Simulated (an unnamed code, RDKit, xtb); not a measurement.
**C4H12AlNO: which of the isomers drawn lies lowest?**

Which of a sample of isomers of C4H12AlNO is the most stable in the gas at 298.15 K, and what are its properties? The sample is small against all isomers, and the most stable one of this formula need not be in it.

The funnel: GFN2-xTB relaxations, single points with a density functional, relaxations at B3LYP-D3(BJ)/def2-SVP, harmonic vibrations (at GFN2-xTB), and a last energy at a higher level. All values are calculated.

1 further run of the same task is left out (set aside as unsound or not needed).

## Step 1: Drawing up candidates

Isomers were taken from a list of plausible structures; this is a sample, not all of them. That gives 11 candidates.

| label | SMILES | spin |
| --- | --- | --- |
| c189 | C[N]1CC[O+](C)[AlH2-]1 | singlet |
| c354 | CC(=O)[CH2][Al@H-]([CH3])[NH3+] | singlet |
| c371 | C=C(C)[O][Al@H-]([CH3])[NH3+] | singlet |
| c446 | C[N+]1(C)CO[CH2][AlH2-]1 | singlet |
| c491 | CC[O+](C)[AlH2-][CH]=N | singlet |
| c554 | C[NH][AlH][O]C(C)C | singlet |
| c577 | CC[NH][Al]([CH3])[O]C | singlet |
| c663 | C[O][Al]([CH3])[N](C)C | singlet |
| c927 | C=C[C@H](OC)[AlH2-][NH3+] | singlet |
| c942 | CC[N](C)[AlH][O]C | singlet |
| c957 | CC(=O)C[CH2][AlH2-][NH3+] | singlet |

Candidates are built by distance geometry, with a force field where one applies, in up to four conformers (letters a to d).

## Step 2: First filter: tight binding

All 39 starts are relaxed the same way. One of them, c354c (taken from a list of plausible isomers, embedded by distance geometry and UFF), in full:

start.xyz

```xyz
19
c354c
C      0.463413    -1.468290     0.702626
C      0.280977    -0.088441     1.247288
C     -0.840492     0.808837     0.838910
C      0.795359     3.656141     0.963185
Al    -0.156968     2.350960    -0.246646
N     -1.605749     3.244054    -1.066679
O      1.021197     0.274664     2.116273
H     -0.300436    -1.674417    -0.067166
H      1.446314    -1.539641     0.216059
H      0.377313    -2.185237     1.493786
H     -1.590105     0.258784     0.187764
H     -1.404801     1.192921     1.706093
H      0.836516     1.751380    -1.384776
H      0.253167     3.731692     1.898743
H      1.806790     3.223615     1.177776
H      0.873273     4.584625     0.444857
H     -2.123605     2.593455    -1.655513
H     -1.295296     4.003530    -1.624298
H     -2.275473     3.624996    -0.293070
```

Run with:

```bash
xtb start.xyz --gfn 2 --opt
```

Log, cut to the lines that bear on the results:

```text
* xtb version 6.7.1
[...]
          :  # basis functions                  46          :
[...]
          :  # electrons                        42          :
[...]
          :  Hamiltonian                  GFN2-xTB          :
[...]
          :  net charge                          0          :
          :  unpaired electrons                  0          :
[...]
   *** convergence criteria satisfied after 14 iterations ***
[...]
   *** GEOMETRY OPTIMIZATION CONVERGED AFTER 61 ITERATIONS ***
[...]
   *** convergence criteria satisfied after 3 iterations ***
[...]
         ::                     SUMMARY                     ::
         :::::::::::::::::::::::::::::::::::::::::::::::::::::
         :: total energy             -22.786387597501 Eh    ::
         :: gradient norm              0.000653185382 Eh/a0 ::
         :: HOMO-LUMO gap              4.644773221187 eV    ::
         ::.................................................::
         :: SCC energy               -23.090024335546 Eh    ::
         :: -> isotropic ES            0.067973238758 Eh    ::
         :: -> anisotropic ES          0.016197651342 Eh    ::
         :: -> anisotropic XC          0.006802014468 Eh    ::
         :: -> dispersion             -0.010975019717 Eh    ::
         :: repulsion energy           0.303636738045 Eh    ::
         :: add. restraining           0.000000000000 Eh    ::
         :: total charge              -0.000000000000 e     ::
         :::::::::::::::::::::::::::::::::::::::::::::::::::::
[...]
        21        2.0000           -0.3432137              -9.3393 (HOMO)
        22                         -0.1725214              -4.6945 (LUMO)
[...]
          | TOTAL ENERGY              -22.786387597501 Eh   |
          | GRADIENT NORM               0.000653185382 Eh/α |
          | HOMO-LUMO GAP               4.644773221187 eV   |
           -------------------------------------------------
[...]
```

Hardware: 4 threads of Arm Neoverse V1, shared host.

## Step 3: What the search left

39 of the 39 relaxations converged; 9 ended on a minimum already found. 30 distinct structures remain, the lowest 22 here:

| label | start | SMILES after | spin | energy (kcal/mol) | note |
| --- | --- | --- | --- | --- | --- |
| c554c | drawn | C[NH][AlH][O]C(C)C | singlet | 0.0 |  |
| c554b | drawn | C[NH][AlH][O]C(C)C | singlet | 1.2 |  |
| c554a | drawn | C[NH][AlH][O]C(C)C | singlet | 1.3 |  |
| c554d | drawn | C[NH][AlH][O]C(C)C | singlet | 1.4 |  |
| c942d | drawn | CC[N](C)[AlH][O]C | singlet | 6.7 |  |
| c942b | drawn | CC[N](C)[AlH][O]C | singlet | 6.9 |  |
| c942a | drawn | CC[N](C)[AlH][O]C | singlet | 8.1 |  |
| c577c | drawn | CC[NH][Al]([CH3])[O]C | singlet | 19.5 |  |
| c577b | drawn | CC[NH][Al]([CH3])[O]C | singlet | 20.4 |  |
| c663b | drawn | C[O][Al]([CH3])[N](C)C | singlet | 23.3 |  |
| c663c | drawn | C[O][Al]([CH3])[N](C)C | singlet | 23.5 |  |
| c189b | drawn | C[N]1CC[O+](C)[AlH2-]1 | singlet | 26.8 |  |
| c354c | drawn | C=C(C)[O][Al@H-]([CH3])[NH3+] | singlet | 28.3 | bonds changed |
| c371b | drawn | C=C(C)[O][Al@H-]([CH3])[NH3+] | singlet | 28.3 |  |
| c189c | drawn | C[N]1CC[O+](C)[AlH2-]1 | singlet | 28.7 |  |
| c371a | drawn | C=C(C)[O][Al@H-]([CH3])[NH3+] | singlet | 28.9 |  |
| c354b | drawn | C=C(C)[O][Al@H-]([CH3])[NH3+] | singlet | 29.0 | bonds changed |
| c446a | drawn | C[N+]1(C)CO[CH2][AlH2-]1 | singlet | 50.1 |  |
| c957d | drawn | CC(=O)C[CH2][AlH2-][NH3+] | singlet | 59.7 |  |
| c354a | drawn | CC(=O)[CH2][Al@H-]([CH3])[NH3+] | singlet | 61.8 |  |
| c957b | drawn | CC(=O)C[CH2][AlH2-][NH3+] | singlet | 62.0 |  |
| c491b | drawn | [CH3][CH2][O]([CH3])[AlH2]1[CH][NH]1 ‡ | singlet | 66.7 | bonds changed |

‡ marks the bonded skeleton alone, with all bonds drawn single: no Lewis structure was assigned that passes a check against the bond lengths.

## Step 4: Single points on the low minima

A choice of the minima (the low ones first, few conformers of a pattern, up to a cap) and the lowest that fell apart get a single point at r2SCAN-D4/def2-SVP on the tight-binding geometry, and one at HF/STO-3G for comparison. The lowest singlets are also tried as triplets at the same geometry (label ending in t). Within 30 kcal/mol but not screened, among others: c554a, c554d, c942a, c371a, c354b. The first, c554c:

input.yaml

```yaml
crystal:
  periodic: [false, false, false]
  atoms:
    - {symbol: C, position_ang: [3.733365, -2.045589, -3.384529]}
    - {symbol: C, position_ang: [0.151277, 0.244062, 0.469564]}
    - {symbol: C, position_ang: [-1.214508, -0.353225, 0.135107]}
    - {symbol: C, position_ang: [0.421163, 0.187793, 1.971647]}
    - {symbol: Al, position_ang: [2.299107, -1.368026, -0.947428]}
    - {symbol: N, position_ang: [2.733087, -1.256185, -2.680418]}
    - {symbol: O, position_ang: [1.151868, -0.445676, -0.218928]}
    - {symbol: H, position_ang: [4.186987, -2.739937, -2.677605]}
    - {symbol: H, position_ang: [3.288847, -2.627147, -4.200033]}
    - {symbol: H, position_ang: [4.524915, -1.414995, -3.802411]}
    - {symbol: H, position_ang: [2.290548, -0.594309, -3.311609]}
    - {symbol: H, position_ang: [3.023936, -2.359555, -0.057930]}
    - {symbol: H, position_ang: [0.172981, 1.294204, 0.140650]}
    - {symbol: H, position_ang: [-1.247888, -1.390878, 0.460224]}
    - {symbol: H, position_ang: [-1.377255, -0.322061, -0.939843]}
    - {symbol: H, position_ang: [-2.004345, 0.204128, 0.632107]}
    - {symbol: H, position_ang: [0.405795, -0.847331, 2.305104]}
    - {symbol: H, position_ang: [1.402371, 0.605234, 2.185168]}
    - {symbol: H, position_ang: [-0.332776, 0.752769, 2.513933]}
basis:
  gaussian: {orbitals: def2-SVP}
hamiltonian: {xc: {name: r2SCAN}, dispersion: d4}
scf: {lower_state_search: "off"}
```

Run with:

```bash
dft run input.yaml --threads 4 --pin off --max-ram 7830MiB --events-out events.jsonl --progress --plain --runs-dir runs
```

Log, cut to the lines that bear on the results:

```text
Warning: RAYON_NUM_THREADS=4 ignored (pool sized by the plan → 4); use --threads N
Functional definition: r2SCAN
  name "r2SCAN"
[...]
1836 factors; their error is unknown
[...]
mean field -14466.44517901 eV, -531.6320546200 hartree, gradient 9.0e-6 eV, S^2 0.000000; 0 other end points of the search recorded, 0 dependent functions left out
reference -14466.44519364 eV, -531.6320551575 hartree; 32, 32 occupied and 130, 130 virtual orbitals, 1836 factors
Total energy: -14466.54524387 eV, -531.6357319357 hartree
Checks for a lower state left out: stability, starts, cluster_reference, orbital_swaps, neighbouring_geometries, increment
```

Wall time 2.3 s (4 threads of Arm Neoverse V1, shared host); peak memory 0.21 GiB.

Relative energies in kcal/mol, each column from its lowest structure that stays in one piece:

| label | SMILES | spin | GFN2-xTB | HF/STO-3G | r2SCAN-D4/def2-SVP |
| --- | --- | --- | --- | --- | --- |
| c577b | CC[NH][Al]([CH3])[O]C | singlet | 20.4 | 0.0 | 0.0 |
| c577c | CC[NH][Al]([CH3])[O]C | singlet | 19.5 | 0.1 | 0.2 |
| c554c | C[NH][AlH][O]C(C)C | singlet | 0.0 | 9.8 | 5.5 |
| c554b | C[NH][AlH][O]C(C)C | singlet | 1.2 | 10.6 | 5.6 |
| c371b | C=C(C)[O][Al@H-]([CH3])[NH3+] | singlet | 28.3 | 28.8 | 6.7 |
| c354c | C=C(C)[O][Al@H-]([CH3])[NH3+] | singlet | 28.3 | 29.1 | 6.9 |
| c663b | C[O][Al]([CH3])[N](C)C | singlet | 23.3 | 3.0 | 7.5 |
| c663c | C[O][Al]([CH3])[N](C)C | singlet | 23.5 | 3.2 | 7.6 |
| c942d | CC[N](C)[AlH][O]C | singlet | 6.7 | 16.4 | 17.3 |
| c942b | CC[N](C)[AlH][O]C | singlet | 6.9 | 18.8 | 17.7 |
| c189b | C[N]1CC[O+](C)[AlH2-]1 | singlet | 26.8 | 11.4 | 50.3 |
| c189c | C[N]1CC[O+](C)[AlH2-]1 | singlet | 28.7 | 15.1 | 50.4 |
| c577bt | CC[NH][Al]([CH3])[O]C | triplet | – | – | 120.4 |
| c554ct | C[NH][AlH][O]C(C)C | triplet | – | – | 121.7 |

Measured from c577b, GFN2-xTB misplaces c189b by 44 kcal/mol against r2SCAN-D4/def2-SVP, so minima dropped on its energies alone could hide the lowest isomer.

[end of part 1 of 3]
